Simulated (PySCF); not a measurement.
# C₇H₉NO: runs on many settings

Aim: see how C₇H₉NO (`NC(=O)C1=CCCC=C1`) answers to the choice of functional, basis, grid and SCF options, and what happens with inputs that are wrong on purpose.

The runs use PySCF 2.14.0, with density-fitted response routines of our own; the level of theory stands in each step. All values are computed, except where a source is named. Atoms count from 0, in the outputs and in this text.

### Step 1. The molecule as given

18 atoms, charge 0, multiplicity 1; geometry from: GFN2-xTB.

Bonds of the start (Å): N0–C1 1.36, C1–O2 1.21, C1–C3 1.49, C3–C4 1.34, C4–C5 1.49, C5–C6 1.53, C6–C7 1.50, C7–C8 1.33, C8–C3 1.46, N0–H9 1.01, N0–H10 1.00, C4–H11 1.08, C5–H12 1.10, C5–H13 1.09, C6–H14 1.10, C6–H15 1.09, C7–H16 1.08, C8–H17 1.08.

### Step 2. Nuclear shieldings: PBE0/pcSseg-1

The job: settings as JSON, then the geometry in Å.

```
{"job": {"kind": "nmr", "xc": "PBE0", "basis": "pcSseg-1"}, "charge": 0, "multiplicity": 1}
N      2.830416    -0.675330    -0.518554
C      2.157139     0.399967    -0.031513
O      2.738502     1.368708     0.413026
C      0.673771     0.294571    -0.084158
C     -0.062755     1.032152     0.757437
C     -1.556124     0.976228     0.737958
C     -2.044969    -0.407440     0.306308
C     -1.274195    -0.897061    -0.883848
C      0.007874    -0.579753    -1.044022
H      3.833939    -0.675075    -0.443662
H      2.365265    -1.533871    -0.750983
H      0.424062     1.715142     1.437254
H     -1.912810     1.734762     0.029838
H     -1.962127     1.230656     1.717940
H     -1.900980    -1.119432     1.128581
H     -3.112740    -0.377743     0.085166
H     -1.782584    -1.550185    -1.577451
H      0.569557    -0.929980    -1.897638
```

Level: GIAO PBE0/pcSseg-1 NMR shielding, non-relativistic, gas phase.

Command:

```console
OMP_NUM_THREADS=1 python probes_run.py task.json out
```

One launch serves the whole session: the jobs run in the order shown.

Output:

```text
coarse grid: 15336 points
cycle   1  E = -401.3970805236  dE =  1.613e+00  |g| = 8.663e-01  |ddm| = 4.011e+00
cycle   2  E = -400.9164674264  dE =  4.806e-01  |g| = 1.774e+00  |ddm| = 3.014e+00
cycle   3  E = -401.5411164832  dE = -6.246e-01  |g| = 2.386e-01  |ddm| = 2.356e+00
cycle   4  E = -401.5526957697  dE = -1.158e-02  |g| = 8.357e-02  |ddm| = 2.807e-01
cycle   5  E = -401.5540869427  dE = -1.391e-03  |g| = 2.260e-02  |ddm| = 8.128e-02
cycle   6  E = -401.5541933437  dE = -1.064e-04  |g| = 8.476e-03  |ddm| = 2.467e-02
cycle   7  E = -401.5542092828  dE = -1.594e-05  |g| = 2.672e-03  |ddm| = 8.903e-03
cycle   8  E = -401.5542109092  dE = -1.626e-06  |g| = 7.035e-04  |ddm| = 3.217e-03
final grid: 149008 points
cycle   9  E = -401.6163387505  dE = -2.865e-05  |g| = 1.300e-02  |ddm| = 3.945e-02
cycle  10  E = -401.6162614538  dE =  7.730e-05  |g| = 2.394e-02  |ddm| = 3.353e-02
cycle  11  E = -401.6163727866  dE = -1.113e-04  |g| = 2.927e-03  |ddm| = 2.346e-02
cycle  12  E = -401.6163746313  dE = -1.845e-06  |g| = 3.356e-04  |ddm| = 2.851e-03
cycle  13  E = -401.6163746487  dE = -1.740e-08  |g| = 2.019e-04  |ddm| = 5.476e-04
cycle  14  E = -401.6163746585  dE = -9.804e-09  |g| = 5.537e-05  |ddm| = 2.389e-04
cycle  15  E = -401.6163746592  dE = -7.072e-10  |g| = 1.491e-05  |ddm| = 6.361e-05
converged SCF energy = -401.6163746592

GIAO shielding tensors (ppm)
atom      isotropic    diamagn.    paramagn.     s11        s22        s33       span
  0 N      156.725     323.768    -167.044     69.457    163.084    237.634    168.177
  1 C       18.578     241.757    -223.179    -73.473     31.742     97.465    170.938
  2 O      -65.592     400.393    -465.985   -343.925   -189.514    336.662    680.587
  3 C       50.033     261.002    -210.969    -60.178     58.476    151.802    211.980
  4 C       42.275     252.181    -209.906    -61.669     25.741    162.752    224.421
  5 C      160.514     248.143     -87.629    147.706    161.987    171.850     24.143
  6 C      161.670     247.499     -85.829    148.844    164.045    172.122     23.278
  7 C       51.222     255.569    -204.347    -54.159     48.461    159.365    213.524
  8 C       57.177     252.266    -195.089    -58.634     70.028    160.136    218.769
  9 H       27.174      28.698      -1.524     23.131     23.318     35.075     11.944
 10 H       26.790      34.292      -7.502     21.272     27.410     31.689     10.418
 11 H       24.539      32.512      -7.973     22.134     23.559     27.923      5.788
 12 H       29.314      29.518      -0.204     24.958     27.471     35.512     10.555
 13 H       29.346      29.395      -0.049     25.002     27.797     35.240     10.238
 14 H       29.459      29.909      -0.450     25.345     27.547     35.484     10.139
 15 H       29.538      29.083       0.456     25.270     27.897     35.449     10.179
 16 H       25.510      31.057      -5.547     23.419     25.691     27.420      4.001
 17 H       25.389      32.936      -7.547     23.028     24.055     29.083      6.055
```

Run time: 31 s. Hardware: 1 thread of Arm Neoverse V1, shared host; peak memory 0.86 GiB.

Shifts follow as δ = σ(reference) − σ, with reference shieldings (ppm) from runs at the same level and on the same kind of geometry: 1H TMS 31.72, 13C TMS 186.9, 15N NH3 267.7, 17O H2O 336.1. The references are single molecules in the gas phase, so shifts against H2O, NH3, PH3, H3PO4 or CFCl3 are not on the usual liquid scales and can be off by tens of ppm. Atoms listed in one row are averaged.

```csv
atoms,environment,σ (ppm),δ (ppm),δ scaled to CDCl3
C1,amide carbonyl carbon,18.6,168.3,162.4
C4,β carbon of a C=C–C=O unit,42.3,144.7,139.3
C3,α carbon of a C=C–C=O unit,50.0,136.9,131.7
C7,alkene CH,51.2,135.7,130.5
C8,alkene CH,57.2,129.7,124.7
C5,allylic sp3 CH2,160.5,26.4,23.9
C6,allylic sp3 CH2,161.7,25.3,22.7
H11,hydrogen on a β carbon of a C=C–C=O unit,24.54,7.18,6.87
H17,hydrogen on an alkene CH,25.39,6.33,6.07
H16,hydrogen on an alkene CH,25.51,6.21,5.96
H10,hydrogen on an amide-type nitrogen,26.79,4.93,–
H9,hydrogen on an amide-type nitrogen,27.17,4.54,–
"H12, H13",hydrogen on an allylic sp3 CH2,29.33,2.39,2.36
"H14, H15",hydrogen on an allylic sp3 CH2,29.50,2.22,2.20
N0,amide-type nitrogen,156.7,111.0,–
O2,amide-type carbonyl oxygen,-65.6,401.7,–
```

The scaled column applies a straight-line fit of computed shieldings to shifts measured in CDCl3 (root-mean-square error 0.16 ppm for H, 1.9 ppm for C).

The run also stored atomic charges by several schemes (e):

```csv
atoms,Mulliken,IAO,Hirshfeld,ESP fit
N0,-0.41,-0.51,-0.17,-0.83
C1,0.52,0.44,0.16,0.63
O2,-0.43,-0.51,-0.30,-0.55
C3,-0.34,-0.08,-0.03,-0.03
C4,-0.04,-0.10,-0.02,-0.13
C5,-0.15,-0.26,-0.06,-0.05
C6,-0.17,-0.27,-0.07,-0.05
C7,-0.15,-0.14,-0.04,-0.12
C8,-0.04,-0.18,-0.07,-0.27
```

Mayer bond orders: N0–C1 1.20, C1–O2 1.93, C1–C3 0.95, C3–C4 1.79, C4–C5 1.05, C5–C6 1.05, C6–C7 1.04, C7–C8 1.85, C8–C3 1.03.

Ring of atoms C3, C4, C5, C6, C7, C8: NICS(0) 1.6, NICS(1) -1.6, NICS(1)zz 3.0 ppm (means of both faces). The ring holds saturated atoms, so no π current runs round it: these values come from its σ bonds, any local π bonds and neighbouring rings, and say nothing of aromaticity.

### Step 3. Ultraviolet spectrum: PBE0/def2-SVPD

The job, as its differences from that of step 2:

```diff
@@ -1,2 +1,2 @@
-{"job": {"kind": "nmr", "xc": "PBE0", "basis": "pcSseg-1"}, "charge": 0, "multiplicity": 1}
+{"job": {"kind": "uv", "xc": "PBE0", "basis": "def2-SVPD", "nstates": 6, "ntriplets": 2}, "charge": 0, "multiplicity": 1}
 N      2.830416    -0.675330    -0.518554
```

With the program's defaults for keys left out, this is: TDDFT PBE0/def2-SVPD, vertical, gas phase, core orbitals frozen in the response.

Output:

```text
coarse grid: 15336 points
cycle   1  E = -401.1843173311  dE =  1.526e+00  |g| = 8.330e-01  |ddm| = 1.179e+01
cycle   2  E = -400.6874050017  dE =  4.969e-01  |g| = 1.763e+00  |ddm| = 4.844e+00
cycle   3  E = -401.3255735718  dE = -6.382e-01  |g| = 2.210e-01  |ddm| = 3.470e+00
cycle   4  E = -401.3356134801  dE = -1.004e-02  |g| = 8.468e-02  |ddm| = 6.947e-01
cycle   5  E = -401.3371600747  dE = -1.547e-03  |g| = 1.901e-02  |ddm| = 2.256e-01
cycle   6  E = -401.3372348489  dE = -7.477e-05  |g| = 8.069e-03  |ddm| = 6.782e-02
cycle   7  E = -401.3372500713  dE = -1.522e-05  |g| = 2.244e-03  |ddm| = 2.508e-02
cycle   8  E = -401.3372512394  dE = -1.168e-06  |g| = 7.044e-04  |ddm| = 7.060e-03
final grid: 149008 points
cycle   9  E = -401.3982257102  dE = -3.358e-05  |g| = 1.212e-02  |ddm| = 2.365e-01
cycle  10  E = -401.3981552558  dE =  7.045e-05  |g| = 2.231e-02  |ddm| = 7.393e-02
cycle  11  E = -401.3982567391  dE = -1.015e-04  |g| = 2.777e-03  |ddm| = 4.181e-02
cycle  12  E = -401.3982584803  dE = -1.741e-06  |g| = 3.236e-04  |ddm| = 6.959e-03
cycle  13  E = -401.3982584989  dE = -1.853e-08  |g| = 1.777e-04  |ddm| = 1.681e-03
cycle  14  E = -401.3982585064  dE = -7.532e-09  |g| = 5.831e-05  |ddm| = 6.162e-04
cycle  15  E = -401.3982585072  dE = -8.314e-10  |g| = 1.556e-05  |ddm| = 2.238e-04
converged SCF energy = -401.3982585072

Static polarisability (au): isotropic 91.565, principal 63.065 97.032 114.598

Singlet excitations
state   eV       nm        f      main configurations
  1   4.4448    278.9   0.04145   H->L 0.79, H-1->L 0.17
  2   4.6127    268.8   0.02353   H-1->L 0.73, H->L 0.19
  3   5.5533    223.3   0.02137   H-2->L 0.96
  4   5.7330    216.3   0.07669   H->L+1 0.81
  5   6.0330    205.5   0.00556   H->L+2 0.48, H-1->L+1 0.35
  6   6.1476    201.7   0.02514   H->L+2 0.46, H-1->L+1 0.32

Triplet excitations (Tamm-Dancoff, eV): 2.7131 4.1943
```

Run time: 48 s. Hardware: 1 thread of Arm Neoverse V1, shared host; peak memory 1.1 GiB.

The orbitals next to the gap, with their largest atomic shares:

```csv
orbital,eV,atoms
HOMO−3,-9.07,"C8 25 %, C3 22 %, C7 13 %"
HOMO−2,-7.87,"N0 45 %, O2 35 %, C1 11 %"
HOMO−1,-7.35,"O2 67 %, C1 10 %, N0 7 %"
HOMO,-6.53,"C4 20 %, C7 20 %, C3 17 %"
LUMO,-1.33,"C4 26 %, C3 16 %, C7 15 %"
LUMO+1,0.26,"C1 15 %, C7 15 %, C8 14 %"
LUMO+2,0.66,"C8 13 %, C7 12 %, C1 12 %"
```

With each of the 6 states as a Gaussian band of 0.4 eV half-width at 1/e, the curve within the window shown has maxima at 275 nm (ε 2,500), 215 nm (ε 4,300) L/(mol cm). Beyond the last state computed it falls off for lack of states. The curve at chosen wavelengths:

| nm | ε (L/mol/cm) |
| --- | --- |
| 192 | 790 |
| 197 | 1553 |
| 202 | 2503 |
| 208 | 3637 |
| 213 | 4224 |
| 218 | 4197 |
| 223 | 3567 |
| 228 | 2626 |
| 234 | 1574 |
| 239 | 1016 |
| 244 | 807 |
| 249 | 906 |
| 254 | 1225 |
| 260 | 1744 |
| 265 | 2151 |
| 270 | 2431 |
| 275 | 2528 |
| 280 | 2435 |
| 286 | 2127 |
| 291 | 1775 |
| 296 | 1402 |
| 301 | 1053 |
| 306 | 757 |
| 312 | 483 |
| 317 | 319 |
| 322 | 204 |

Further results of this job:

```csv
property,computed
dipole moment (D),3.89
polarisability (Å³),13.57
HOMO–LUMO gap (eV),5.20
−ε(HOMO) (eV),6.53
```

### Step 4. Spin-spin couplings: PBE0/6-31++G**

The job, as its differences from that of step 3:

```diff
@@ -1,2 +1,2 @@
-{"job": {"kind": "uv", "xc": "PBE0", "basis": "def2-SVPD", "nstates": 6, "ntriplets": 2}, "charge": 0, "multiplicity": 1}
+{"job": {"kind": "j", "xc": "PBE0", "basis": "6-31++G**"}, "charge": 0, "multiplicity": 1}
 N      2.830416    -0.675330    -0.518554
```

Level: PBE0/6-31++G** indirect spin-spin coupling, non-relativistic, gas phase.

Output:

```text
coarse grid: 15336 points
cycle   1  E = -401.6094013858  dE =  1.619e+00  |g| = 8.350e-01  |ddm| = 7.819e+00
cycle   2  E = -401.1040693533  dE =  5.053e-01  |g| = 1.767e+00  |ddm| = 2.596e+01
cycle   3  E = -401.7517004988  dE = -6.476e-01  |g| = 2.313e-01  |ddm| = 2.195e+01
cycle   4  E = -401.7629400191  dE = -1.124e-02  |g| = 8.506e-02  |ddm| = 1.808e+00
cycle   5  E = -401.7645112573  dE = -1.571e-03  |g| = 1.859e-02  |ddm| = 5.332e-01
cycle   6  E = -401.7645830079  dE = -7.175e-05  |g| = 7.881e-03  |ddm| = 1.265e-01
cycle   7  E = -401.7645974585  dE = -1.445e-05  |g| = 2.260e-03  |ddm| = 5.824e-02
cycle   8  E = -401.7645986535  dE = -1.195e-06  |g| = 7.303e-04  |ddm| = 1.744e-02
final grid: 149008 points
cycle   9  E = -401.6847498164  dE = -3.195e-05  |g| = 1.221e-02  |ddm| = 3.421e-01
cycle  10  E = -401.6846822320  dE =  6.758e-05  |g| = 2.199e-02  |ddm| = 1.626e-01
cycle  11  E = -401.6847824483  dE = -1.002e-04  |g| = 3.071e-03  |ddm| = 1.148e-01
cycle  12  E = -401.6847845604  dE = -2.112e-06  |g| = 3.188e-04  |ddm| = 2.696e-02
cycle  13  E = -401.6847845777  dE = -1.732e-08  |g| = 1.734e-04  |ddm| = 4.989e-03
cycle  14  E = -401.6847845850  dE = -7.262e-09  |g| = 5.683e-05  |ddm| = 9.572e-04
cycle  15  E = -401.6847845858  dE = -7.898e-10  |g| = 1.594e-05  |ddm| = 4.212e-04
converged SCF energy = -401.6847845858

Indirect spin-spin couplings (Hz)
  i      j    bonds     total        FC       PSO       DSO        SD
  0 N    9 H    1    -91.735   -89.501    -1.897    -0.338         -
  0 N   10 H    1    -89.715   -87.356    -2.003    -0.357         -
  0 N   13 H    5     -0.238    -0.268    -0.067     0.096         -
  0 N   17 H    4     -0.178    -0.130     0.080    -0.127         -
  1 C    9 H    2     -1.377    -0.155    -0.791    -0.431         -
  1 C   10 H    2      3.488     4.691    -0.770    -0.433         -
  1 C   11 H    3      5.553     5.587    -0.247     0.213         -
  1 C   12 H    4     -2.970    -2.907     0.082    -0.145         -
  1 C   13 H    4     -0.712    -0.662     0.146    -0.196         -
  1 C   14 H    5      0.878     0.884     0.055    -0.061         -
  1 C   16 H    4      0.224     0.277     0.171    -0.225         -
  1 C   17 H    3      2.036     1.997    -0.179     0.218         -
  2 O    9 H    3      1.679     0.192     1.426     0.061         -
  2 O   10 H    3     -0.188    -1.680     1.052     0.440         -
  2 O   11 H    4      0.485     0.568     0.096    -0.180         -
  2 O   12 H    5     -1.022    -1.067    -0.032     0.078         -
  2 O   13 H    5     -0.160    -0.192    -0.058     0.091         -
  2 O   14 H    6      0.300     0.254    -0.050     0.097         -
  2 O   16 H    5     -0.241    -0.311    -0.090     0.161         -
  2 O   17 H    4      0.374     0.181     0.035     0.158         -
  3 C    9 H    3      5.199     5.426     0.303    -0.529         -
  3 C   10 H    3     -0.429    -0.458    -0.197     0.227         -
  3 C   11 H    2     -6.964    -5.241    -1.523    -0.200         -
  3 C   12 H    3     11.518    11.660    -0.055    -0.086         -
  3 C   13 H    3      6.192     6.380     0.180    -0.367         -
  3 C   14 H    4     -5.321    -5.262    -0.095     0.036         -
  3 C   15 H    4     -1.694    -1.473     0.109    -0.330         -
  3 C   16 H    3      9.503     9.742     0.165    -0.404         -
  3 C   17 H    2     -0.786    -0.422    -0.308    -0.056         -
  4 C    9 H    4      0.794     0.860     0.334    -0.399         -
  4 C   10 H    4      0.181     0.163     0.263    -0.244         -
  4 C   11 H    1    176.465   175.904    -0.430     0.991         -
  4 C   12 H    2    -13.797   -13.939     0.130     0.012         -
  4 C   13 H    2     -7.679    -7.442    -0.178    -0.059         -
  4 C   14 H    3      6.621     6.601    -0.017     0.037         -
  4 C   15 H    3      8.819     9.025     0.188    -0.394         -
  4 C   16 H    4     -4.614    -4.491     0.275    -0.398         -
  4 C   17 H    3      5.698     5.917     0.233    -0.452         -
  5 C    9 H    5      0.373     0.460     0.207    -0.295         -
  5 C   11 H    2      2.090     2.282     0.011    -0.204         -
  5 C   12 H    1    145.730   144.030     0.760     0.940         -
  5 C   13 H    1    150.985   149.325     0.770     0.890         -
  5 C   14 H    2     -6.191    -6.248     0.122    -0.065         -
  5 C   15 H    2     -3.788    -3.829     0.146    -0.104         -
  5 C   16 H    3      4.451     4.577     0.260    -0.386         -
  5 C   17 H    4     -1.443    -1.295     0.212    -0.359         -
  6 C   11 H    3      4.758     4.884     0.244    -0.370         -
  6 C   12 H    2     -6.603    -6.664     0.135    -0.074         -
  6 C   13 H    2     -3.439    -3.483     0.149    -0.105         -
  6 C   14 H    1    145.629   143.930     0.766     0.932         -
  6 C   15 H    1    149.701   148.035     0.786     0.880         -
  6 C   16 H    2      2.359     2.525     0.069    -0.234         -
  6 C   17 H    3      6.503     6.754     0.195    -0.447         -
  7 C   11 H    4     -4.355    -4.273     0.318    -0.400         -
  7 C   12 H    3      6.924     6.902     0.008     0.014         -
  7 C   13 H    3      9.073     9.269     0.214    -0.411         -
  7 C   14 H    2    -12.376   -12.503     0.155    -0.028         -
  7 C   15 H    2     -7.258    -7.067    -0.099    -0.091         -
  7 C   16 H    1    169.993   169.141    -0.029     0.882         -
  7 C   17 H    2     -5.537    -3.843    -1.312    -0.381         -
  8 C   11 H    3      8.446     8.675     0.216    -0.446         -
  8 C   12 H    4     -5.818    -5.752    -0.030    -0.036         -
  8 C   13 H    4     -1.795    -1.571     0.153    -0.376         -
  8 C   14 H    3     10.519    10.681    -0.019    -0.143         -
  8 C   15 H    3      6.321     6.548     0.209    -0.436         -
  8 C   16 H    2     -5.140    -3.483    -1.267    -0.390         -
  8 C   17 H    1    166.341   165.164     0.136     1.042         -
  9 H   10 H    2      1.103     2.004     4.795    -5.696         -
  9 H   11 H    5     -0.181     0.217     0.873    -1.271         -
  9 H   12 H    6     -0.635    -0.295     0.760    -1.100         -
  9 H   13 H    6     -0.165     0.164     0.721    -1.051         -
  9 H   14 H    7     -0.158     0.097     0.552    -0.807         -
  9 H   15 H    7     -0.302     0.030     0.756    -1.088         -
  9 H   16 H    6     -0.395    -0.055     0.757    -1.097         -
  9 H   17 H    5     -0.368    -0.044     0.890    -1.214         -
 10 H   11 H    5     -0.377     0.029     0.879    -1.285         -
 10 H   12 H    6     -0.303    -0.050     0.586    -0.840         -
 10 H   13 H    6     -0.264    -0.001     0.574    -0.837         -
 10 H   15 H    7     -0.218     0.000     0.472    -0.690         -
 10 H   17 H    5      0.499    -0.480    -1.990     2.969         -
 11 H   12 H    3      4.653     4.985     0.804    -1.136         -
 11 H   13 H    3      7.139     7.033     0.049     0.057         -
 11 H   14 H    4     -2.961    -2.636     0.655    -0.979         -
 11 H   16 H    5      1.262     1.867     1.173    -1.777         -
 12 H   13 H    2    -20.524   -20.183     1.721    -2.062         -
 12 H   14 H    3     20.548    21.388     1.795    -2.635         -
 12 H   15 H    3      8.416     8.364     0.036     0.015         -
 12 H   16 H    4     -3.137    -2.796     0.685    -1.025         -
 12 H   17 H    5      1.513     1.897     0.676    -1.061         -
 13 H   14 H    3      8.195     8.134     0.015     0.046         -
 13 H   15 H    3      0.909     1.105     0.454    -0.650         -
 13 H   16 H    4     -0.162     0.373     1.243    -1.778         -
 13 H   17 H    5     -0.315     0.278     1.160    -1.753         -
 14 H   15 H    2    -19.395   -19.045     1.734    -2.084         -
 14 H   16 H    3      3.817     4.220     0.932    -1.335         -
 14 H   17 H    4     -5.720    -5.174     0.982    -1.528         -
 15 H   16 H    3      6.781     6.698     0.108    -0.026         -
 15 H   17 H    4     -1.455    -0.891     1.106    -1.670         -
 16 H   17 H    3     10.670    11.047     0.005    -0.382         -
```

Wall time 38 s (1 thread of Arm Neoverse V1, shared host); peak memory 1 GiB.

The basis is not made for couplings: without tight functions at the nuclei these values are rough.

Beyond four bonds or across contacts, the largest of 1 Hz or more: H12–H17 1.5 Hz, H11–H16 1.3 Hz, O2–H12 -1.0 Hz.

A choice of the couplings up to four bonds, sorted by the number of bonds, with means over like pairs; isotopes 13C, 1H, 15N, 17O:

```csv
pair,bonds,J (Hz),Fermi contact (Hz),dihedral (°)
C4–H11,1,176.5,175.9,–
C7–H16,1,170.0,169.1,–
C8–H17,1,166.3,165.2,–
C5–H12,1,148.4,146.7,–
C6–H14,1,147.7,146.0,–
N0–H9,1,-91.7,-89.5,–
N0–H10,1,-89.7,-87.4,–
H12–H13,2,-20.5,-20.2,–
H14–H15,2,-19.4,-19.0,–
C4–H12,2,-10.7,-10.7,–
C7–H14,2,-9.8,-9.8,–
C3–H11,2,-7.0,-5.2,–
C7–H17,2,-5.5,-3.8,–
C8–H16,2,-5.1,-3.5,–
C6–H12,2,-5.0,-5.1,–
C5–H14,2,-5.0,-5.0,–
H12–H14,3,10.7,11.2,–
H16–H17,3,10.7,11.0,3
C3–H16,3,9.5,9.7,-179
C3–H12,3,8.9,9.0,–
C8–H11,3,8.4,8.7,-177
C8–H14,3,8.4,8.6,–
H12–H15,3,8.3,8.2,-48
C7–H12,3,8.0,8.1,–
C4–H14,3,7.7,7.8,–
C4–H16,4,-4.6,-4.5,–
C7–H11,4,-4.4,-4.3,–
C8–H12,4,-3.8,-3.7,–
H14–H17,4,-3.6,-3.0,–
C3–H14,4,-3.5,-3.4,–
C1–H12,4,-1.8,-1.8,–
H12–H16,4,-1.6,-1.2,–
H11–H14,4,-1.5,-1.3,–
C5–H17,4,-1.4,-1.3,–
```

Where two rows join the same classes of atoms, they are different kinds of pair (such as cis and trans), each a mean over its own pairs alone.

Means hide unlike values in this fixed geometry: C4–H12 from -13.8 to -7.7 Hz; C7–H14 from -12.4 to -7.3 Hz; H12–H14 from 0.9 to 20.5 Hz. They hold only if the pairs exchange fast.

The spin-dipole term was not solved, so all couplings lack that part.

The response was solved for the nuclei of H alone, so couplings that need other nuclei can be missing.

Quadrupole couplings from the field gradients of the same density:

```csv
atom,isotope,eQq/h (MHz),η
O2,17O,8.927,0.17
N0,14N,-4.131,0.04
```

Shifts (PBE0/pcSseg-1, scaled to CDCl3 for protons on carbon, raw for the others) and these couplings together give the proton spectrum at 300 MHz below.

1H NMR δ 6.87 (tq, J = 5.9, 1.4 Hz, 1H), 6.07 (m, 1H), 5.96 (m, 1H), 4.93 (br, 1H), 4.54 (br, 1H), 2.36 (m, 2H), 2.20 (m, 2H).

(Part 1 of 2 ends here.)
